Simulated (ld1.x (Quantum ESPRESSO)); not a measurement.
**Mn: generating and testing a PAW potential**

Aim: build the potential from the settings below, then test how well it stands in for the atom: other configurations, scattering, ghost states and the plane-wave cutoff that it needs.

Method: ld1.x (Quantum ESPRESSO) 7.5, PBEsol, scalar-relativistic.

## 1. Settings

The settings as typed:

| Item | Value |
| --- | --- |
| element | manganese (Mn, Z = 25) |
| type | PAW |
| frozen core | [Ne] |
| valence charge | 15 |
| reference configuration | 3s2 3p6 3d5 4s2 4p0 |
| partial waves | 3s (bound): rcut 1.15, rcutus 1.35 bohr; 4s (bound): rcut 1.15, rcutus 1.35 bohr; 3p (bound): rcut 1.25, rcutus 1.35 bohr; 4p (bound, empty): rcut 1.25, rcutus 1.35 bohr; 3d (bound): rcut 1.10, rcutus 1.35 bohr; 3d channel at 4.4 Ry: rcut 1.10, rcutus 1.35 bohr |
| local potential | all-electron potential smoothed inside 1.10 bohr (lloc = -1) |
| core correction | a·sin(br)/r model core, default radius (core density twice the valence density) |
| augmentation charge | PSQ, inside the norm-conserving radii |

The outer shells as boxes (Hund's rule for the drawing; the calculation is spin-unpolarised):

```
[Ne] core
3s [↑↓]
3p [↑↓][↑↓][↑↓]
3d [↑ ][↑ ][↑ ][↑ ][↑ ]
4s [↑↓]
4p [  ][  ][  ]
```

An earlier all-electron run gives the scale for the radii.

All-electron outer shells of the reference configuration (PBEsol, scalar-relativistic, ld1.x):

| shell | level (eV) | outermost node (bohr) | outermost maximum (bohr) |
| --- | --- | --- | --- |
| 2s | -743.11 | 0.08 | 0.23 |
| 2p | -629.76 | – | 0.19 |
| 3s | -85.64 | 0.34 | 0.74 |
| 3p | -54.48 | 0.31 | 0.75 |
| 3d | -6.79 | – | 0.76 |
| 4s | -5.12 | 1.05 | 2.51 |
| 4p | -1.35 | 1.16 | 3.38 |

## 2. Generating the potential

File Mn.in:

```
 &input
   title='Mn', zed=25., rel=1, dft='PBESOL', iswitch=3,
   config='[Ar] 3d5 4s2 4p0',
   nld=3, rlderiv=1.50, eminld=-8.0, emaxld=5.0, deld=0.04
 /
 &inputp
   pseudotype=3, lpaw=.true., tm=.true., lloc=-1, rcloc=1.10,
   nlcc=.true.,
   which_augfun='PSQ', rmatch_augfun_nc=.true.,
   file_pseudopw='Mn.UPF', file_wfcaegen='ae.wfc', file_wfcncgen='nc.wfc', file_beta='beta', file_chi='chi', file_wfcusgen='us.wfc'
 /
6
3S  1  0   2.00   0.00  1.15  1.35  0.0
4S  2  0   2.00   0.00  1.15  1.35  0.0
3P  2  1   6.00   0.00  1.25  1.35  0.0
4P  3  1   0.00   0.00  1.25  1.35  0.0
3D  3  2   5.00   0.00  1.10  1.35  0.0
3D  3  2   0.00   4.40  1.10  1.35  0.0
 &test
   configts(1)='3s2 3p6 3d5 4s2 4p0'
 /
```

Launch:

```bash
$ ld1.x < Mn.in > Mn.out
```

The output, Mn.out (without the banner and most projector matrices):

```text
     Program LD1 v.7.5
     --------------------------- All-electron run ----------------------------

     Mn
     scalar relativistic calculation

     atomic number is 25.00
     dft =PBESOL   lsd =0 sic =0 latt =0  beta=0.20 tr2=1.0E-14
     Exchange-correlation= PBESOL
                           (   1   4  10   8   0   0   0)
     mesh =1187 r(mesh) = 100.09544 a.u. xmin = -7.00 dx = 0.01250
     1 Ry =  13.60569312 eV, c = 137.03599908

     n l     nl                  e(Ry)          e(Ha)          e(eV)
     1 0     1S 1( 2.00)      -472.0547      -236.0274     -6422.6318
     2 0     2S 1( 2.00)       -54.6174       -27.3087      -743.1073
     2 1     2P 1( 6.00)       -46.2864       -23.1432      -629.7589
     3 0     3S 1( 2.00)        -6.2947        -3.1474       -85.6441
     3 1     3P 1( 6.00)        -4.0044        -2.0022       -54.4824
     3 2     3D 1( 5.00)        -0.4993        -0.2497        -6.7940
     4 0     4S 1( 2.00)        -0.3766        -0.1883        -5.1246
     4 1     4P 1( 0.00)        -0.0990        -0.0495        -1.3473

     final scf error:  8.7E-15 reached in  28 iterations

     Etot =   -2314.330920 Ry,   -1157.165460 Ha,  -31488.076280 eV

     Ekin =    2339.588539 Ry,    1169.794269 Ha,   31831.723693 eV
     Encl =   -5527.166570 Ry,   -2763.583285 Ha,  -75200.932189 eV
     Eh   =     974.781424 Ry,     487.390712 Ha,   13262.576924 eV
     Exc  =    -101.534313 Ry,     -50.767157 Ha,   -1381.444708 eV

     normalization and overlap integrals

     s(1S/1S) =  1.000000  <r> =   0.0609  <r2> =    0.0050  r(max) =   0.0400
     s(2S/2S) =  1.000000  <r> =   0.2797  <r2> =    0.0924  r(max) =   0.2331
     s(2P/2P) =  1.000000  <r> =   0.2473  <r2> =    0.0752  r(max) =   0.1885
     s(3S/3S) =  1.000000  <r> =   0.8522  <r2> =    0.8387  r(max) =   0.7361
     s(3P/3P) =  1.000000  <r> =   0.9048  <r2> =    0.9664  r(max) =   0.7547
     s(3D/3D) =  1.000000  <r> =   1.2237  <r2> =    2.0297  r(max) =   0.7642
     s(4S/4S) =  1.000000  <r> =   3.0808  <r2> =   11.0264  r(max) =   2.5058
     s(4P/4P) =  1.000000  <r> =   4.4782  <r2> =   24.1204  r(max) =   3.3825

     ------------------------ End of All-electron run ------------------------

     --------------------- Generating PAW atomic setup --------------------

      Generating local potential from pseudized AE potential:
      Matching radius rcloc =   1.1000

      Local pseudo, rcloc= 1.112 Estimated cut-off energy=    20.01 Ry

      Computing core charge for nlcc:

       r > 0.42 : true rho core
       r < 0.42 : rho core = a sin(br)/r    a=  40.00  b=   6.30

      Integrated core pseudo-charge :   3.57
      Wfc-us  3S rcutus= 1.358  Estimated cut-off energy=    29.07 Ry
      Wfc-us  4S rcutus= 1.358  Estimated cut-off energy=    58.80 Ry
      Wfc-us  3P rcutus= 1.358  Estimated cut-off energy=    45.01 Ry
      Wfc-us  4P rcutus= 1.358  Estimated cut-off energy=    81.12 Ry
      Wfc-us  3D rcutus= 1.358  Estimated cut-off energy=    62.22 Ry
      Wfc-us  3D rcutus= 1.358  Estimated cut-off energy=   115.27 Ry

     Required augmentation: PSQ   radius:    1.350000

     Q pseudized with Bessel functions
     Expected ecutrho=     388.8044 due to l1=  2   l2=  2

     Estimated PAW energy = -283.543089 Ryd

     The PAW screened D coefficients
     8.86449     3.84169     0.00000     0.00000     0.00000     0.00000
     3.84169     1.40154     0.00000     0.00000     0.00000     0.00000
     0.00000     0.00000    -0.44526     0.24608     0.00000     0.00000
     0.00000     0.00000     0.24608     0.03487     0.00000     0.00000
     0.00000     0.00000     0.00000     0.00000    -1.17296    -0.80208
     0.00000     0.00000     0.00000     0.00000    -0.80208    -5.33820

     The PAW descreened D coefficients (US)
     1.98634    -3.12018     0.00000     0.00000     0.00000     0.00000
    -3.12018    -0.53255     0.00000     0.00000     0.00000     0.00000
     0.00000     0.00000     2.73349     0.01468     0.00000     0.00000
     0.00000     0.00000     0.01468    -0.27876     0.00000     0.00000
     0.00000     0.00000     0.00000     0.00000     3.34568     1.34714
     0.00000     0.00000     0.00000     0.00000     1.34714   -13.03417

     ------------------- End of pseudopotential generation -------------------

     [... the all-electron block is printed once more ...]


     Computing logarithmic derivative in   1.49167
     Computing logarithmic derivative in   1.49167
     Computing the partial wave expansion
     R is outside the sphere for l=    0 j= 0.00
     R is outside the sphere for l=    0 j= 0.00
     R is outside the sphere for l=    1 j= 0.00
     R is outside the sphere for l=    1 j= 0.00
     R is outside the sphere for l=    2 j= 0.00
     R is outside the sphere for l=    2 j= 0.00

     ---------------------- Testing the pseudopotential ----------------------

     Mn
     scalar relativistic calculation

     atomic number is 25.00   valence charge is 15.00
     dft = SLA  PW   PSX  PSC   lsd =0 sic =0 latt =0  beta=0.20 tr2=1.0E-14
     mesh =1187 r(mesh) = 100.09544 xmin = -7.00 dx = 0.01250

     n l     nl             e AE (Ry)        e PS (Ry)    De AE-PS (Ry)
     1 0     3S   1( 2.00)       -6.29472       -6.29468       -0.00004
     2 1     3P   1( 6.00)       -4.00438       -4.00435       -0.00003
     3 2     3D   1( 5.00)       -0.49935       -0.49932       -0.00002
     2 0     4S   1( 2.00)       -0.37665       -0.37664       -0.00001
     3 1     4P   1( 0.00)       -0.09902       -0.09902       -0.00000

     eps = 3.7E-16  iter = 10

     Etot =   -2314.330920 Ry,   -1157.165460 Ha,  -31488.076280 eV
     Etotps =  -283.543092 Ry,    -141.771546 Ha,   -3857.800292 eV

     Ekin =     237.832404 Ry,     118.916202 Ha,    3235.874708 eV
     Encl =    -594.925880 Ry,    -297.462940 Ha,   -8094.378959 eV
     Ehrt =     175.084832 Ry,      87.542416 Ha,    2382.150488 eV
     Ecxc =    -101.534447 Ry,     -50.767224 Ha,   -1381.446529 eV
     (Ecc =     -11.298088 Ry,      -5.649044 Ha,    -153.718319 eV)

     ---------------------- End of pseudopotential test ----------------------
```

It took 3.7 s on 1 thread of Neoverse-V1, shared host. This counts the later configuration tests of the new file too.

All-electron and pseudo partial waves u(r) = r·R(r), from the program's wave files:

```
r (bohr)   3d AE   3d PS    4s AE    4s PS
   0.068  0.0233  0.0012  -0.0299  -0.1146
   0.135  0.1135  0.0094   0.1246  -0.2209
   0.202  0.2478  0.0305   0.1615  -0.3144
   0.270  0.3961  0.0691   0.0987  -0.3913
   0.338  0.5342  0.1269  -0.0062  -0.4463
   0.405  0.6492  0.2016  -0.1096  -0.4772
   0.473  0.7412  0.2918  -0.1930  -0.4848
   0.540  0.8078  0.3893  -0.2459  -0.4704
   0.608  0.8527  0.4901  -0.2696  -0.4363
   0.675  0.8780  0.5840  -0.2672  -0.3873
   0.742  0.8878  0.6660  -0.2441  -0.3271
   0.810  0.8855  0.7320  -0.2049  -0.2588
   0.878  0.8737  0.7775  -0.1547  -0.1870
   0.945  0.8553  0.8018  -0.0984  -0.1158
   1.013  0.8318  0.8069  -0.0376  -0.0454
   1.080  0.8053  0.7965   0.0236   0.0209
   1.148  0.7762  0.7746   0.0850   0.0846
   1.215  0.7464  0.7466   0.1437   0.1438
   1.283  0.7155  0.7157   0.2004   0.2004
   1.350  0.6851  0.6851   0.2528   0.2528
   1.418  0.6545  0.6545   0.3023   0.3023
   1.485  0.6250  0.6250   0.3470   0.3470
   1.553  0.5960  0.5960   0.3884   0.3884
   1.620  0.5682  0.5682   0.4252   0.4252
   1.688  0.5412  0.5412   0.4586   0.4586
   1.755  0.5156  0.5156   0.4878   0.4878
```

## 3. Testing the new file in other configurations

File Mn.test.in:

```
 &input
   title='Mn', zed=25., rel=1, dft='PBESOL', iswitch=2,
   config='[Ar] 3d5 4s2 4p0'
 /
 &test
   file_pseudo='Mn.UPF', nconf=8,
   configts(1)='3s2 3p6 3d5 4s2 4p0',
   configts(2)='3s2 3p6 3d5 4s1 4p0',
   configts(3)='3s2 3p6 3d5 4s0 4p0',
   configts(4)='3s2 3p6 3d4 4s0 4p0',
   configts(5)='3s2 3p6 3d4 4s2 4p0',
   configts(6)='3s2 3p6 3d5.5 4s1.5 4p0',
   configts(7)='3s2 3p6 3d4 4s2 4p1',
   configts(8)='3s1 3p6 3d5 4s2 4p0'
 /
```

Launch:

```bash
$ ld1.x < Mn.test.in > Mn.test.out
```

Mn.test.out, the pseudopotential blocks:

```text
     ---------------------- Testing the pseudopotential ----------------------

     Mn
     scalar relativistic calculation

     atomic number is 25.00   valence charge is 15.00
     dft =SLA  PW   PSX  PSC   lsd =0 sic =0 latt =0  beta=0.20 tr2=1.0E-14
     mesh =1187 r(mesh) = 100.09544 xmin = -7.00 dx = 0.01250

     n l     nl             e AE (Ry)        e PS (Ry)    De AE-PS (Ry)
     1 0     3S   1( 2.00)       -6.29472       -6.29468       -0.00004
     2 1     3P   1( 6.00)       -4.00438       -4.00435       -0.00003
     3 2     3D   1( 5.00)       -0.49935       -0.49932       -0.00002
     2 0     4S   1( 2.00)       -0.37665       -0.37664       -0.00001
     3 1     4P   1( 0.00)       -0.09902       -0.09902       -0.00000

     eps = 3.5E-16  iter = 10

     Etot =   -2314.330920 Ry,   -1157.165460 Ha,  -31488.076280 eV
     Etotps =  -283.543092 Ry,    -141.771546 Ha,   -3857.800291 eV

     Ekin =     237.832405 Ry,     118.916202 Ha,    3235.874711 eV
     Encl =    -594.925880 Ry,    -297.462940 Ha,   -8094.378960 eV
     Ehrt =     175.084832 Ry,      87.542416 Ha,    2382.150488 eV
     Ecxc =    -101.534447 Ry,     -50.767224 Ha,   -1381.446529 eV
     (Ecc =     -11.298088 Ry,      -5.649044 Ha,    -153.718319 eV)

     ---------------------- End of pseudopotential test ----------------------

     ---------------------- Testing the pseudopotential ----------------------

     Mn
     [...]
     n l     nl             e AE (Ry)        e PS (Ry)    De AE-PS (Ry)
     1 0     3S   1( 2.00)       -6.89962       -6.89969        0.00007
     2 1     3P   1( 6.00)       -4.61021       -4.61029        0.00008
     3 2     3D   1( 5.00)       -1.09763       -1.09766        0.00003
     2 0     4S   1( 1.00)       -0.87298       -0.87297       -0.00001
     3 1     4P   1( 0.00)       -0.52585       -0.52586        0.00000

     eps = 4.5E-15  iter = 15

     Etot =   -2313.711153 Ry,   -1156.855577 Ha,  -31479.643927 eV
     Etotps =  -282.923279 Ry,    -141.461640 Ha,   -3849.367315 eV
     dEtot_ae =       0.619766 Ry
     dEtot_ps =       0.619812 Ry,   Delta E=      -0.000046 Ry

     [...]
     ---------------------- End of pseudopotential test ----------------------

     ---------------------- Testing the pseudopotential ----------------------

     Mn
     [...]
     n l     nl             e AE (Ry)        e PS (Ry)    De AE-PS (Ry)
     1 0     3S   1( 2.00)       -7.60106       -7.60130        0.00024
     2 1     3P   1( 6.00)       -5.31193       -5.31217        0.00025
     3 2     3D   1( 5.00)       -1.78459       -1.78471        0.00012
     2 0     4S   1( 0.00)       -1.41309       -1.41307       -0.00002
     3 1     4P   1( 0.00)       -1.00490       -1.00495        0.00005

     eps = 4.4E-15  iter = 14

     Etot =   -2312.571083 Ry,   -1156.285542 Ha,  -31464.132484 eV
     Etotps =  -281.783127 Ry,    -140.891564 Ha,   -3833.854757 eV
     dEtot_ae =       1.759837 Ry
     dEtot_ps =       1.759964 Ry,   Delta E=      -0.000128 Ry

     [...]
     ---------------------- End of pseudopotential test ----------------------

     ---------------------- Testing the pseudopotential ----------------------

     Mn
     [...]
     n l     nl             e AE (Ry)        e PS (Ry)    De AE-PS (Ry)
     1 0     3S   1( 2.00)       -8.93365       -8.93171       -0.00194
     2 1     3P   1( 6.00)       -6.62501       -6.62345       -0.00156
     3 2     3D   1( 4.00)       -3.02539       -3.02391       -0.00148
     2 0     4S   1( 0.00)       -2.19616       -2.19639        0.00023
     3 1     4P   1( 0.00)       -1.70098       -1.70099        0.00001

     eps = 3.6E-15  iter = 16

     Etot =   -2310.183860 Ry,   -1155.091930 Ha,  -31431.652658 eV
     Etotps =  -279.396454 Ry,    -139.698227 Ha,   -3801.382415 eV
     dEtot_ae =       4.147060 Ry
     dEtot_ps =       4.146637 Ry,   Delta E=       0.000422 Ry

     [...]
     ---------------------- End of pseudopotential test ----------------------

     ---------------------- Testing the pseudopotential ----------------------

     Mn
     [...]
     n l     nl             e AE (Ry)        e PS (Ry)    De AE-PS (Ry)
     1 0     3S   1( 2.00)       -7.36313       -7.36033       -0.00280
     2 1     3P   1( 6.00)       -5.05764       -5.05533       -0.00232
     3 2     3D   1( 4.00)       -1.48828       -1.48627       -0.00201
     2 0     4S   1( 2.00)       -0.99860       -0.99859       -0.00001
     3 1     4P   1( 0.00)       -0.61280       -0.61252       -0.00028

     eps = 3.1E-15  iter = 27

     Etot =   -2313.359785 Ry,   -1156.679892 Ha,  -31474.863311 eV
     Etotps =  -282.572783 Ry,    -141.286392 Ha,   -3844.598572 eV
     dEtot_ae =       0.971135 Ry
     dEtot_ps =       0.970308 Ry,   Delta E=       0.000827 Ry

     [...]
     ---------------------- End of pseudopotential test ----------------------

     ---------------------- Testing the pseudopotential ----------------------

     Mn
     [...]
     n l     nl             e AE (Ry)        e PS (Ry)    De AE-PS (Ry)
     1 0     3S   1( 2.00)       -6.12321       -6.12367        0.00046
     2 1     3P   1( 6.00)       -3.83866       -3.83909        0.00044
     3 2     3D   1( 5.50)       -0.36120       -0.36146        0.00026
     2 0     4S   1( 1.50)       -0.33792       -0.33788       -0.00004
     3 1     4P   1( 0.00)       -0.08065       -0.08065       -0.00001

     eps = 8.5E-15  iter = 18

     Etot =   -2314.366577 Ry,   -1157.183289 Ha,  -31488.561422 eV
     Etotps =  -283.578793 Ry,    -141.789397 Ha,   -3858.286038 eV
     dEtot_ae =      -0.035657 Ry
     dEtot_ps =      -0.035702 Ry,   Delta E=       0.000044 Ry

     [...]
     ---------------------- End of pseudopotential test ----------------------

     ---------------------- Testing the pseudopotential ----------------------

     Mn
     [...]
     n l     nl             e AE (Ry)        e PS (Ry)    De AE-PS (Ry)
     1 0     3S   1( 2.00)       -6.82818       -6.82588       -0.00229
     2 1     3P   1( 6.00)       -4.52257       -4.52068       -0.00189
     3 2     3D   1( 4.00)       -0.95585       -0.95429       -0.00156
     2 0     4S   1( 2.00)       -0.52892       -0.52897        0.00005
     3 1     4P   1( 1.00)       -0.19238       -0.19227       -0.00010

     eps = 4.7E-15  iter = 30

     Etot =   -2313.755543 Ry,   -1156.877772 Ha,  -31480.247880 eV
     Etotps =  -282.968399 Ry,    -141.484199 Ha,   -3849.981195 eV
     dEtot_ae =       0.575377 Ry
     dEtot_ps =       0.574693 Ry,   Delta E=       0.000684 Ry

     [...]
     ---------------------- End of pseudopotential test ----------------------

     ---------------------- Testing the pseudopotential ----------------------

     Mn
     [...]
     n l     nl             e AE (Ry)        e PS (Ry)    De AE-PS (Ry)
     1 0     3S   1( 1.00)       -7.46339       -7.45966       -0.00373
     2 1     3P   1( 6.00)       -5.15473       -5.15197       -0.00276
     3 2     3D   1( 5.00)       -1.56745       -1.56421       -0.00324
     2 0     4S   1( 2.00)       -1.00836       -1.00845        0.00009
     3 1     4P   1( 0.00)       -0.61710       -0.61674       -0.00036

     eps = 2.6E-15  iter = 25

     Etot =   -2307.475361 Ry,   -1153.737680 Ha,  -31394.801646 eV
     Etotps =  -276.687765 Ry,    -138.343883 Ha,   -3764.528821 eV
     dEtot_ae =       6.855559 Ry
     dEtot_ps =       6.855327 Ry,   Delta E=       0.000233 Ry

     [...]
     ---------------------- End of pseudopotential test ----------------------
```

Excitation and ionisation energies from 3s2 3p6 3d5 4s2 4p0, with the error of the potential. The frozen-core shift comes from a second all-electron run, not shown, with the core orbitals held at their reference shape; it is that run's ΔE less the relaxed one.

```tsv
valence configuration	charge	ΔE all-electron (eV)	error AE − PS (meV)	frozen-core shift (meV)
3s2 3p6 3d5 4s1 4p0	+1	8.432	-0.6	+0.8
3s2 3p6 3d5 4s0 4p0	+2	23.944	-1.7	+2.1
3s2 3p6 3d4 4s0 4p0	+3	56.424	+5.7	-0.9
3s2 3p6 3d4 4s2 4p0	+1	13.213	+11	-2.9
3s2 3p6 3d5.5 4s1.5 4p0	0	-0.485	+0.6	+1.4
3s2 3p6 3d4 4s2 4p1	0	7.828	+9.3	-3.1
3s1 3p6 3d5 4s2 4p0	+1	93.275	+3.2	+12
```

## 4. Logarithmic derivatives

Taken from the files of the generation run. The phase is arctan(r·u′/u) with u = r·R, unwrapped, with energies in Ry. A pole is an energy at which the radial function vanishes at the test radius. The pseudo phase is shifted by a multiple of π to meet the all-electron one at the reference energy. Levels narrower than the energy grid can be missing from the poles. Left out: p, where the overlap operator is not positive , so their phases aren't trusted. The last column is the largest difference on the grid between −1 and +1 Ry.

| channel | radius (bohr) | reference (Ry) | poles AE | poles PS | window around the reference with phases within 0.05 rad (Ry) | largest difference near zero (rad) |
| --- | --- | --- | --- | --- | --- | --- |
| s | 1.49 | -0.38 | -5.43 | -5.43 | the whole range | 0.000 |
| d | 1.49 | -0.50 | 1.04 | 1.04 | the whole range | 0.001 |

Phases (rad) along the scan:

```
E (Ry)    d AE    d PS    s AE    s PS
 -8.00   1.328   1.327   1.056   1.056
 -7.52   1.320   1.319   0.852   0.852
 -7.04   1.310   1.309   0.208   0.209
 -6.56   1.300   1.298  -0.954  -0.954
 -6.08   1.288   1.286  -1.382  -1.382
 -5.60   1.274   1.272  -1.538  -1.537
 -5.12   1.257   1.255  -1.617  -1.617
 -4.64   1.237   1.235  -1.668  -1.668
 -4.16   1.212   1.210  -1.705  -1.705
 -3.68   1.180   1.178  -1.735  -1.735
 -3.20   1.137   1.135  -1.762  -1.762
 -2.72   1.076   1.074  -1.786  -1.786
 -2.24   0.980   0.978  -1.810  -1.810
 -1.76   0.809   0.807  -1.835  -1.835
 -1.28   0.445   0.443  -1.861  -1.861
 -0.80  -0.313  -0.314  -1.889  -1.889
 -0.32  -1.010  -1.010  -1.922  -1.922
  0.16  -1.331  -1.331  -1.959  -1.959
  0.64  -1.489  -1.489  -2.003  -2.003
  1.12  -1.584  -1.585  -2.057  -2.057
  1.60  -1.651  -1.651  -2.126  -2.125
  2.08  -1.704  -1.704  -2.214  -2.214
  2.56  -1.750  -1.750  -2.333  -2.331
  3.04  -1.794  -1.794  -2.495  -2.493
  3.52  -1.839  -1.839  -2.719  -2.713
  4.00  -1.887  -1.887  -3.010  -3.001
  4.48  -1.944  -1.944  -3.339  -3.327
  4.96  -2.013  -2.013  -3.646  -3.632
```

## 5. Plane-wave convergence, by spherical Bessel functions

This step uses the generator's waves and projectors in a separate script. Basis: spherical Bessel functions vanishing at 20 bohr, q² up to the cutoff; potential fixed at the reference.

No cutoffs are read. The overlap operator is not positive in p (lowest eigenvalue -0.795), so the test is not defined there. The ghost test is not conclusive.

## 6. Outcome

```
                                                quantity                             value
                                                 cutoffs                    not determined
                                            bound ghosts                    not determined
                            largest test error (AE − PS)  +11 meV, for 3s2 3p6 3d4 4s2 4p0
largest phase difference near zero energy, channels read                         0.001 rad
         lowest eigenvalue of the overlap (Bessel basis)                        -0.795 (p)
               density cutoff estimated by the generator                            389 Ry
```

**Reading.** The overlap operator is not positive definite in p, so a plane-wave run would break down once the basis is large enough. The worst unpolarised test, 3s2 3p6 3d4 4s2 4p0, is off by 11 meV on 13.2 eV; by total energies transferability rates as good. No cutoffs are read. Ghosts could not be judged. Near zero energy the phases of the channels with partial waves that could be evaluated agree within 0.001 rad. These are tests on the free atom; a crystal test is still owed.
